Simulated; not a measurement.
# MgO: a single-point run

Wanted: a converged single-point run for MgO, and a check of what comes out. The structure is shown as the input types it. The cell is built on a prototype (CsCl type) and needn't be the phase found in nature.

Computed with an electronic-structure code (density functional or hybrid calculation with the settings of its input, plane waves (as first typed), unless a step's input says otherwise).

### Step 1. The system as given

It takes space group Pm-3m (No. 221, cubic). The conventional cell has a = 2.623 Å, b = 2.623 Å, c = 2.623 Å, α = 90.00°, β = 90.00°, γ = 90.00°. Mg (site symmetry m-3m) is surrounded by 8 O at 2.27 Å. Around O (site symmetry m-3m) lie 8 Mg at 2.27 Å.

Coordinates:

```
Mg O
1.0
     2.62335    0.00000    0.00000
     0.00000    2.62335    0.00000
     0.00000    0.00000    2.62335
Mg O
1 1
Direct
  0.00000 0.00000 0.00000
  0.50000 0.50000 0.50000
```

### Step 2. The calculation

Contents of input.yaml:

```yaml
crystal:
  lattice:
    - [2.6233491285, 0.0, 0.0]
    - [0.0, 2.6233491285, 0.0]
    - [0.0, 0.0, 2.6233491285]
  atoms:
    - { symbol: Mg, position: [0.0, 0.0, 0.0] }
    - { symbol: O, position: [0.5, 0.5, 0.5] }
kpoints:
  mp_grid: { grid: [6, 6, 6] }
hamiltonian:
  xc: pbe
scf:
  occupations: { method: fixed }
  n_extra_bands: 4
  n_bands: 12
output:
  forces: true
  stress: true
  eigenvalues: true
```

Started as:

```console
$ dft run input.yaml --threads 4 --pin off --max-ram 3686MiB --backend cpu --events-out ev --progress --plain --runs-dir out
```

What happens when this is run?

The program refused the input before any cycle. It says: «line 16 column 3: unknown field `n_bands`, expected one of max_iter, algorithm, n_extra_bands, self_checks, convergence, ...»

Look at the input: scf.n_bands is 12. The input holds a keyword that this program doesn't have at that place; such names come from other codes or other sections.

The cure: delete scf.n_bands.

Timing: the run behind this (2 atoms in its input) lasted 0.03 s of wall time on 4 threads of Arm Neoverse N1. The host was shared, so the time is rough. The program was a development build.
